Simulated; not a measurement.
# NaAu: what a guessed cell relaxes into

The task: take a trial cell of NaAu to zero force and stress, then test the end with a random kick.

Method: DFT PBE, scalar-relativistic, plane waves, PAW.

1 further run of the same task is left out (it didn't finish).

## Step 1: Starting point

The structure is trigonal, space group R-3m (No. 166). Conventional cell: a = 4.090 Å, b = 4.090 Å, c = 8.852 Å, α = 90.00°, β = 90.00°, γ = 120.00°. Na (site symmetry -3m) is surrounded by 6 Au at 2.78 Å. Au (site symmetry -3m) is surrounded by 6 Na at 2.78 Å.

Structure file:

```cif
data_structure
_symmetry_space_group_name_H-M 'R-3m:H'
_symmetry_Int_Tables_number 166
_cell_length_a 4.0904
_cell_length_b 4.0904
_cell_length_c 8.8520
_cell_angle_alpha 90.000
_cell_angle_beta 90.000
_cell_angle_gamma 120.000
_cell_volume 128.26
loop_
_atom_site_label
_atom_site_type_symbol
_atom_site_symmetry_multiplicity
_atom_site_Wyckoff_symbol
_atom_site_fract_x
_atom_site_fract_y
_atom_site_fract_z
_atom_site_occupancy
Na1 Na 3 b 0.33333 0.66667 0.16667 1
Au1 Au 3 a 0.00000 0.00000 0.00000 1
```

The cell is invented: random cell by space group and Wyckoff sites (R-3m, No. 166). Lengths come from tabulated atomic sizes and are only a guess.

## Step 2: Probe: one point on a coarse mesh

Input file input.yaml:

```yaml
crystal:
  lattice:
    - [2.0451821, 1.18078644, 2.95065447]
    - [-2.0451821, 1.18078644, 2.95065447]
    - [0.0, -2.36157288, 2.95065447]
  atoms:
    - { symbol: Na, position: [0.5, 0.5, 0.5] }
    - { symbol: Au, position: [0.0, 0.0, 0.0] }
basis:
  ecutwfc: 420
kpoints:
  mp_grid: { grid: [6, 6, 6] }
hamiltonian:
  xc: pbe
scf:
  occupations: { method: gaussian, width: 0.1 }
  lower_state_search: "off"
output:
  forces: true
  stress: true
  eigenvalues: true
```

Run with:

```sh
> dft run input.yaml --threads 1 --pin off --max-ram 2048MiB --backend cpu --events-out ev --progress --plain --runs-dir out
```

The log of the run, cut to the lines that bear on the results:

```text
Warning: RAYON_NUM_THREADS=1 ignored (pool sized by the plan → 1); use --threads N
[...]
Pseudopotentials: kind: paw
Pseudopotential: Na, paw, valence charge 9, recommended cutoff 420 eV (normal), Na.paw
Pseudopotential: Au, paw, valence charge 19, recommended cutoff 420 eV (normal), Au.paw
Functional definition: PBE
[...]
Crystal: 2 atoms, lattice volume = 42.754 Å³
Basis set: ecut = 420 eV, 843 PW (Γ), exchange–correlation on 54×54×54 points (8 copies of the dense FFT grid, shifted against one another)
Bands: 18, of which v1, the nominal top of the filled ones, is band 14 counted from 1 (13 counted from 0)
Symmetry: 12 space group operations
Space group: R-3m (ITA 166), of the structure as read, at distance tolerance 3.5e-5 Å
[...]
SCF converged after 6 iterations
Free energy (F): -14635.786674 eV
[...]
E sigma→0 (E₀):  -14635.786359 eV
Entropy (-TS):   -0.000632 eV (-0.316 meV/atom)
Fermi energy:    8.752157 eV
[...]
--- Forces (eV/Å), atoms counted from 1 ---
  atom   1  Na    -0.00000000    -0.00000000    -0.00000000
  atom   2  Au     0.00000000     0.00000000     0.00000000
[...]
--- Stress (GPa, compression-positive) ---
        8.356142       0.000000       0.000000
        0.000000       8.356142       0.000000
        0.000000      -0.000000       6.540711
  P = ⅓ Tr σ = 7.7510 GPa (77.510 kbar)
--- Band table (eV; the first three rows and the last of 32) ---
  k-point 0: bands = ["-95.2335", "-46.7097", "-46.7097", "-46.6693", "-42.2057", "-14.1340", "-14.1313", "-14.1313", "3.5815", "5.7691", "5.7691", "6.0754", "6.0754", "6.1187", "18.0541", "18.0541", "18.7900", "21.1620"]
[...]
```

It took 2 s on 1 thread of Intel Xeon Platinum 8488C (Sapphire Rapids), shared host; peak memory 0.36 GiB.

The probe gives pressure 7.8 GPa, largest force 0.00 eV/Å, gap on this mesh 0.23 eV. A cheap, loose relaxation comes first.

## Step 3: Rough relaxation on the coarse mesh

Changes to input.yaml since step 2:

```diff
@@ -21 +21,6 @@
   eigenvalues: true
+relax:
+  adjacent_minimum: "off"
+  f_tol: 0.04
+  max_steps: 70
+  cell: { stress_tol: 0.4 }
```

Run with:

```sh
> dft run input.yaml --threads 1 --pin off --max-ram 2048MiB --backend cpu --events-out ev --progress --plain --runs-dir out
```

The log of the run:

```text
Warning: RAYON_NUM_THREADS=1 ignored (pool sized by the plan → 1); use --threads N
Engine: dft, x86_64-unknown-linux-gnu
[... 4 set-up lines as earlier in the session ...]
  parameter kappa = 0.804
  parameter beta = 0.06672455060314922
  exchange = pbe_x(kappa = kappa, mu = beta*pi^2/3)
  correlation = pbe_c(beta = beta)
Crystal: 2 atoms, lattice volume = 42.754 Å³
Basis set: ecut = 420 eV, 843 PW (Γ), exchange–correlation on 54×54×54 points (8 copies of the dense FFT grid, shifted against one another)
Bands: 18, of which v1, the nominal top of the filled ones, is band 14 counted from 1 (13 counted from 0)
[... 2 set-up lines as earlier in the session ...]
k-points: 32 of 216
Non-local potential: Na, projectors of the file, l = 0: 3, l = 1: 2, l = 2: 1
Non-local potential: Au, projectors of the file, l = 0: 3, l = 1: 2, l = 2: 2, l = 3: 1
PAW form: soft (Blöchl's): semilocal exchange-correlation on the pseudo side does not see the compensation charge
PAW one-centre angular grid: Na, 110 points (default); XC on 64 Gauss nodes
PAW one-centre angular grid: Au, 590 points (default); XC on 64 Gauss nodes
Initial density: superposition of atomic densities (neutral atoms: chi_scale 0, normalization atom), corrected by the library's trained network
Initial wavefunctions: pseudopotential atomic-orbital guess
Functional: x = pbe(κ = 0.804, μ = 0.2195149727645171), c = pbe(β = 0.06672455060314922)
SCF iter   1: F=—  HF=-14635.790054 eV  |F-HF|=—  |Δ(HF+E_count)|=         —  Δρ=4.62e-3  dr2=1.71e-2  ethr=1.77e-3  ⟨swp⟩=5.1  Hψ=2432  notcnv=0
preconditioner: auto → none  [insulator: Δε(μ)=0.280 eV  Ē_g=15.969 eV  σ=0.100 eV  W_gap=0.95  n_scr=14 (ndim 8)  ℏωp=24.1 eV  f_vac=0.000  D(μ)=0.07/eV (n_scr^D=0)  ε∞_Penn≈3.3]
SCF iter   2: F=—  HF=-14635.787509 eV  |F-HF|=—  |Δ(HF+E_count)|=   2.55e-3  Δρ=3.27e-3  dr2=3.88e-3  ethr=6.12e-5  ⟨swp⟩=2.0  Hψ=1041  notcnv=0
SCF iter   3: F=—  HF=-14635.786576 eV  |F-HF|=—  |Δ(HF+E_count)|=   9.32e-4  Δρ=9.09e-4  dr2=3.46e-4  ethr=1.38e-5  ⟨swp⟩=2.0  Hψ=758  notcnv=0
SCF iter   4: F=—  HF=-14635.786644 eV  |F-HF|=—  |Δ(HF+E_count)|=   6.81e-5  Δρ=1.74e-4  dr2=7.11e-6  ethr=1.24e-6  ⟨swp⟩=2.4  Hψ=863  notcnv=0
SCF iter   5: F=—  HF=-14635.786674 eV  |F-HF|=—  |Δ(HF+E_count)|=   2.97e-5  Δρ=3.93e-5  dr2=2.44e-7  ethr=2.54e-8  ⟨swp⟩=2.0  Hψ=861  notcnv=0
SCF iter   6: F=-14635.786674 eV  HF=-14635.786674 eV  |F-HF|=6.64e-10  |Δ(HF+E_count)|=   4.21e-7  Δρ=3.60e-6  dr2=1.91e-9  ethr=3.57e-10  ⟨swp⟩=5.1  Hψ=2328  notcnv=0
SCF 1 converged in 6 iterations: F = -14635.786674 eV  dr2 = 1.91e-9
relax step   1: F+E_penalty+E_count = -14635.78667444 eV  Δ(F+E_penalty+E_count) = +0.000e0 eV  max|allowed force component| = 6.416e-29 eV/Å  Δτ_max = 0.0000 Å  P = +7.751 GPa  Ω = 42.754 Å³  (6 SCF iters, dr2 threshold 1.00e-7 eV, accepted)
Crystal: 2 atoms, lattice volume = 48.854 Å³
Basis set: ecut = 420 eV, 941 PW (Γ), exchange–correlation on 54×54×54 points (8 copies of the dense FFT grid, shifted against one another)
Initial density: handed on by an earlier stage of this run
Initial wavefunctions: those handed on with the density
iter 1 solved again at ethr=3.21e-4 eV; its pass at ethr=3.10e-3 eV (dr2=8.99e-2 eV) is discarded
SCF iter   1: F=—  HF=-14636.007705 eV  |F-HF|=—  |Δ(HF+E_count)|=         —  Δρ=1.05e-2  dr2=9.47e-2  ethr=3.21e-4  ⟨swp⟩=1.0  Hψ=3245  notcnv=0
preconditioner: auto → none  [insulator: Δε(μ)=0.699 eV  Ē_g=15.365 eV  σ=0.100 eV  W_gap=1.00  n_scr=14 (ndim 8)  ℏωp=22.5 eV  f_vac=0.015  D(μ)=0.00/eV (n_scr^D=0)  ε∞_Penn≈3.2]
SCF iter   2: F=—  HF=-14635.979198 eV  |F-HF|=—  |Δ(HF+E_count)|=   2.85e-2  Δρ=7.48e-3  dr2=2.22e-2  ethr=3.21e-4  ⟨swp⟩=2.0  Hψ=901  notcnv=0
SCF iter   3: F=—  HF=-14635.972971 eV  |F-HF|=—  |Δ(HF+E_count)|=   6.23e-3  Δρ=2.03e-3  dr2=1.47e-3  ethr=7.94e-5  ⟨swp⟩=2.0  Hψ=956  notcnv=0
SCF iter   4: F=—  HF=-14635.972308 eV  |F-HF|=—  |Δ(HF+E_count)|=   6.62e-4  Δρ=3.74e-4  dr2=3.55e-5  ethr=5.26e-6  ⟨swp⟩=2.0  Hψ=979  notcnv=0
SCF iter   5: F=—  HF=-14635.972325 eV  |F-HF|=—  |Δ(HF+E_count)|=   1.73e-5  Δρ=9.24e-5  dr2=2.47e-6  ethr=1.27e-7  ⟨swp⟩=2.3  Hψ=859  notcnv=0
SCF iter   6: F=-14635.972326 eV  HF=-14635.972326 eV  |F-HF|=5.87e-9  |Δ(HF+E_count)|=   8.55e-7  Δρ=7.99e-6  dr2=2.42e-8  ethr=7.14e-10  ⟨swp⟩=6.8  Hψ=2589  notcnv=0
SCF 2 converged in 6 iterations: F = -14635.972326 eV  dr2 = 2.42e-8
relax step   2: F+E_penalty+E_count = -14635.97232625 eV  Δ(F+E_penalty+E_count) = -1.857e-1 eV  max|allowed force component| = 6.521e-29 eV/Å  Δτ_max = 0.0000 Å  P = +2.511 GPa  Ω = 48.854 Å³  energy of the carried Pulay correction = -8.962e-4 eV  (6 SCF iters, dr2 threshold 2.00e-7 eV, accepted)
Crystal: 2 atoms, lattice volume = 52.435 Å³
Basis set: ecut = 420 eV, 1049 PW (Γ), exchange–correlation on 54×54×54 points (8 copies of the dense FFT grid, shifted against one another)
iter 1 solved again at ethr=9.68e-5 eV; its pass at ethr=3.10e-3 eV (dr2=2.71e-2 eV) is discarded
SCF iter   1: F=—  HF=-14636.016780 eV  |F-HF|=—  |Δ(HF+E_count)|=         —  Δρ=5.46e-3  dr2=2.83e-2  ethr=9.68e-5  ⟨swp⟩=1.0  Hψ=3218  notcnv=0
preconditioner: auto → none  [insulator: Δε(μ)=0.785 eV  Ē_g=8.314 eV  σ=0.100 eV  W_gap=1.00  n_scr=14 (ndim 8)  ℏωp=17.8 eV  f_vac=0.033  D(μ)=0.00/eV (n_scr^D=0)  ε∞_Penn≈5.6]
SCF iter   2: F=—  HF=-14636.008435 eV  |F-HF|=—  |Δ(HF+E_count)|=   8.34e-3  Δρ=3.99e-3  dr2=7.14e-3  ethr=9.68e-5  ⟨swp⟩=2.2  Hψ=931  notcnv=0
SCF iter   3: F=—  HF=-14636.006455 eV  |F-HF|=—  |Δ(HF+E_count)|=   1.98e-3  Δρ=1.04e-3  dr2=4.32e-4  ethr=2.55e-5  ⟨swp⟩=2.0  Hψ=822  notcnv=0
SCF iter   4: F=—  HF=-14636.006250 eV  |F-HF|=—  |Δ(HF+E_count)|=   2.05e-4  Δρ=1.88e-4  dr2=1.05e-5  ethr=1.54e-6  ⟨swp⟩=2.0  Hψ=1019  notcnv=0
SCF iter   5: F=—  HF=-14636.006262 eV  |F-HF|=—  |Δ(HF+E_count)|=   1.20e-5  Δρ=4.40e-5  dr2=7.15e-7  ethr=3.75e-8  ⟨swp⟩=2.2  Hψ=836  notcnv=0
SCF iter   6: F=-14636.006263 eV  HF=-14636.006263 eV  |F-HF|=3.70e-9  |Δ(HF+E_count)|=   3.28e-7  Δρ=3.36e-6  dr2=3.61e-9  ethr=7.14e-10  ⟨swp⟩=5.1  Hψ=2335  notcnv=0
SCF 3 converged in 6 iterations: F = -14636.006263 eV  dr2 = 3.61e-9
relax step   3: F+E_penalty+E_count = -14636.00626265 eV  Δ(F+E_penalty+E_count) = -3.394e-2 eV  max|allowed force component| = 3.968e-28 eV/Å  Δτ_max = 0.0000 Å  P = +0.646 GPa  Ω = 52.435 Å³  energy of the carried Pulay correction = -1.369e-3 eV  (6 SCF iters, dr2 threshold 2.00e-7 eV, accepted)
Crystal: 2 atoms, lattice volume = 53.817 Å³
Basis set: ecut = 420 eV, 1073 PW (Γ), exchange–correlation on 54×54×54 points (8 copies of the dense FFT grid, shifted against one another)
iter 1 solved again at ethr=1.27e-5 eV; its pass at ethr=3.10e-3 eV (dr2=3.55e-3 eV) is discarded
SCF iter   1: F=—  HF=-14636.010567 eV  |F-HF|=—  |Δ(HF+E_count)|=         —  Δρ=2.01e-3  dr2=3.94e-3  ethr=1.27e-5  ⟨swp⟩=1.9  Hψ=3193  notcnv=0
preconditioner: auto → none  [insulator: Δε(μ)=0.793 eV  Ē_g=8.113 eV  σ=0.100 eV  W_gap=1.00  n_scr=14 (ndim 8)  ℏωp=17.5 eV  f_vac=0.044  D(μ)=0.00/eV (n_scr^D=0)  ε∞_Penn≈5.7]
SCF iter   2: F=—  HF=-14636.009448 eV  |F-HF|=—  |Δ(HF+E_count)|=   1.12e-3  Δρ=1.49e-3  dr2=1.04e-3  ethr=1.27e-5  ⟨swp⟩=2.8  Hψ=945  notcnv=0
SCF iter   3: F=—  HF=-14636.009157 eV  |F-HF|=—  |Δ(HF+E_count)|=   2.91e-4  Δρ=3.80e-4  dr2=5.91e-5  ethr=3.73e-6  ⟨swp⟩=2.0  Hψ=774  notcnv=0
SCF iter   4: F=—  HF=-14636.009135 eV  |F-HF|=—  |Δ(HF+E_count)|=   2.23e-5  Δρ=6.84e-5  dr2=1.42e-6  ethr=2.11e-7  ⟨swp⟩=2.0  Hψ=982  notcnv=0
SCF iter   5: F=-14636.009135 eV  HF=-14636.009135 eV  |F-HF|=2.46e-8  |Δ(HF+E_count)|=   1.14e-8  Δρ=1.53e-5  dr2=1.02e-7  ethr=7.14e-10  ⟨swp⟩=6.5  Hψ=2516  notcnv=0
SCF 4 converged in 5 iterations: F = -14636.009135 eV  dr2 = 1.02e-7
relax step   4: F+E_penalty+E_count = -14636.00913463 eV  Δ(F+E_penalty+E_count) = -2.872e-3 eV  max|allowed force component| = 1.643e-32 eV/Å  Δτ_max = 0.0000 Å  P = +0.068 GPa  Ω = 53.817 Å³  energy of the carried Pulay correction = -1.543e-3 eV  (5 SCF iters, dr2 threshold 2.00e-7 eV, accepted)
Basis set: ecut = 420 eV, 1073 PW (Γ), exchange–correlation on 60×60×60 points (8 copies of the dense FFT grid, shifted against one another)
Initial wavefunctions: pseudopotential atomic-orbital guess (no wavefunctions were taken with the density)
iter 1 solved again at ethr=7.27e-7 eV; its pass at ethr=3.10e-3 eV (dr2=2.04e-4 eV) is discarded
SCF iter   1: F=—  HF=-14635.966136 eV  |F-HF|=—  |Δ(HF+E_count)|=         —  Δρ=2.09e-3  dr2=2.21e-4  ethr=7.27e-7  ⟨swp⟩=2.5  Hψ=3707  notcnv=0
preconditioner: auto → none  [insulator: Δε(μ)=0.787 eV  Ē_g=8.087 eV  σ=0.100 eV  W_gap=1.00  n_scr=14 (ndim 8)  ℏωp=17.5 eV  f_vac=0.043  D(μ)=0.00/eV (n_scr^D=0)  ε∞_Penn≈5.7]
SCF iter   2: F=—  HF=-14636.000831 eV  |F-HF|=—  |Δ(HF+E_count)|=   3.47e-2  Δρ=1.14e-3  dr2=2.13e-4  ethr=7.27e-7  ⟨swp⟩=2.2  Hψ=902  notcnv=0
SCF iter   3: F=—  HF=-14636.003801 eV  |F-HF|=—  |Δ(HF+E_count)|=   2.97e-3  Δρ=8.93e-4  dr2=2.54e-5  ethr=7.27e-7  ⟨swp⟩=2.0  Hψ=762  notcnv=0
SCF iter   4: F=—  HF=-14636.011746 eV  |F-HF|=—  |Δ(HF+E_count)|=   7.95e-3  Δρ=1.52e-4  dr2=5.82e-7  ethr=9.07e-8  ⟨swp⟩=2.0  Hψ=768  notcnv=0
SCF iter   5: F=—  HF=-14636.011969 eV  |F-HF|=—  |Δ(HF+E_count)|=   2.23e-4  Δρ=1.13e-5  dr2=1.10e-7  ethr=2.08e-9  ⟨swp⟩=2.0  Hψ=849  notcnv=0
SCF iter   6: F=-14636.011970 eV  HF=-14636.011970 eV  |F-HF|=4.22e-9  |Δ(HF+E_count)|=   5.19e-8  Δρ=1.97e-6  dr2=8.54e-10  ethr=4.57e-12  ⟨swp⟩=3.8  Hψ=2424  notcnv=0
SCF 5 converged in 6 iterations: F = -14636.011970 eV  dr2 = 8.54e-10
relax step   5: F+E_penalty+E_count = -14636.01196953 eV  Δ(F+E_penalty+E_count) = -2.835e-3 eV  max|allowed force component| = 1.657e-29 eV/Å  Δτ_max = 0.0000 Å  P = +0.203 GPa  Ω = 53.817 Å³  stress off target by 2.41e-1 GPa  SCF on the basis re-selected at this cell (its energy is not comparable with the rows above)  (6 SCF iters)
basis re-selected at this cell: Δ(F+E_penalty+E_count) = -2.835e-3 eV, ΔP = +0.135 GPa vs the last step (what re-selecting the basis moved, of the pressure what is left beyond the Pulay correction that the steps carried, after the strain that the cell walked since its last selection, with what the two solves' SCF thresholds leave and, on support functions, any second-order correction that the steps lacked; it is no measure of the basis error at this ecutwfc). The dense FFT grid was sized anew with the basis: this SCF ran on 30×30×30 points, the steps before it on 27×27×27, so part of this shift can come from that change (see relax.cell in the input reference). This SCF's stress stands 2.41e-1 GPa from its target on what of the cell is left free (relax.cell.stress_tol is 4.00e-1 GPa) and its largest allowed force component is 1.66e-29 eV/Å (relax.f_tol is 4.00e-2 eV/Å): within both
SCF converged after 6 iterations
Free energy (F): -14636.011970 eV
Harris-Foulkes:  -14636.011970 eV  (|F-HF|=4.22e-9)
Internal energy: -14636.011970 eV  (E = F + TS)
E sigma→0 (E₀):  -14636.011970 eV
Fermi energy:    6.075714 eV
--- Per-component energies (eV) ---
  E_band       = -637.171972
  E_kinetic    = 728.998289
  E_local      = -4037.180917  (includes V_loc(G=0)·N_el)
  E_nonlocal   = 188.496119
  E_hartree    = 1605.704463
  E_xc         = -266.958614
  E_vxc        = -324.924839  (∫ρ·V_xc dr)
  E_paw        = -9970.756030  (= ΣΔE_a)
  E_vpaw       = -403.969280  (= ΣTr[D̂ρ^β])
  E_aug_tail   = 0.001378  (compensation charges beyond the density's cutoff)
  E_ewald      = -2884.316656
  E_smearing   = -0.000000  (= −TS)
  E_closure    = -0.000000  (closes the sum)
  Σ components = -14636.011970   (vs F -14636.011970, Δ=0.00e0)
--- Forces (eV/Å), atoms counted from 1 ---
  atom   1  Na     0.00000000     0.00000000     0.00000000
  atom   2  Au    -0.00000000     0.00000000     0.00000000
  max |Σ_I F_I| component: 3.42e-29 eV/Å
--- Stress (GPa, compression-positive) ---
        0.184459      -0.000000       0.000000
       -0.000000       0.184459      -0.000000
        0.000000      -0.000000       0.241426
  P = ⅓ Tr σ = 0.2034 GPa (2.034 kbar)
--- Band table (eV; the first three rows and the last of 32) ---
  k-point 0: bands = ["-97.6018", "-49.0736", "-49.0736", "-49.0349", "-45.2148", "-17.1394", "-17.1291", "-17.1291", "1.8077", "3.5559", "3.5559", "3.7395", "3.7395", "3.8075", "13.9052", "13.9052", "15.0417", "16.9718"]
  k-point 1: bands = ["-97.6018", "-49.0738", "-49.0736", "-49.0350", "-45.2147", "-17.1408", "-17.1312", "-17.1295", "2.1473", "3.5761", "3.5825", "3.7393", "3.7457", "3.8425", "11.4583", "13.6743", "14.5645", "16.9942"]
  k-point 2: bands = ["-97.6018", "-49.0742", "-49.0736", "-49.0353", "-45.2145", "-17.1446", "-17.1346", "-17.1304", "2.8848", "3.5596", "3.7200", "3.8209", "3.8570", "4.0018", "8.3659", "13.2536", "14.1163", "16.2478"]
  k-point 31: bands = ["-97.6018", "-49.0740", "-49.0740", "-49.0366", "-45.2141", "-17.1547", "-17.1335", "-17.1335", "3.2388", "3.5300", "3.5300", "4.0762", "4.0762", "5.6269", "7.0945", "12.2699", "12.2699", "14.9564"]
--- Relaxed structure (4 steps of the walk, 4 accepted, 1 SCFs on fresh bases) ---
  F+E_penalty+E_count = -14636.01196953 eV   max|allowed force component| = 1.657e-29 eV/Å   (the final SCF, on the basis selected at the relaxed cell)
  cell:  # Å, volume = 53.8169 Å³
    - [2.216752548018412, 1.279842680325219, 3.161503213045507]
    - [-2.216752548018412, 1.279842680325219, 3.161503213045507]
    - [5.876308813457337e-17, -2.559685360650438, 3.161503213045507]
  atoms:
    - { symbol: Na, position: [0.5, 0.5, 0.5] }
    - { symbol: Au, position: [-4.651545750518218e-34, -4.650319590130112e-34, -4.649870784278952e-34] }
```

Run time: 5.1 s. Hardware: 1 thread of Intel Xeon Platinum 8488C (Sapphire Rapids), shared host; peak memory 0.4 GiB.

Relaxation path:

| step | E - E(step 1) (eV/cell) | largest force component (eV/Å) | pressure (GPa) | volume (Å³) |
| --- | --- | --- | --- | --- |
| 1 | 0.0000 | 0.0000 | 7.75 | 42.75 |
| 2 | -0.1857 | 0.0000 | 2.51 | 48.85 |
| 3 | -0.2196 | 0.0000 | 0.65 | 52.44 |
| 4 | -0.2225 | 0.0000 | 0.07 | 53.82 |
| 5 | -0.2253 | 0.0000 | 0.20 | 53.82 |

Step 1 is the start. Step 5 repeats the geometry before it on a plane-wave basis chosen anew for that cell, so its energy need not be comparable with the rows above.

Lengths and angles in the start's conventional setting:

|  | before | after | change |
| --- | --- | --- | --- |
| a (Å) | 4.090 | 4.434 | +8.4 % |
| b (Å) | 4.090 | 4.434 | +8.4 % |
| c (Å) | 8.852 | 9.485 | +7.1 % |
| volume (Å³/atom) | 21.38 | 26.91 | +25.9 % |
| shortest distance (Å) | 2.785 | 3.008 | +8.0 % |
| space group (0.01 Å) | R-3m | R-3m | same |

The run keeps the 12 symmetry operations of the start, so it could not have lowered the symmetry.

(Part 1 of 3 ends here.)
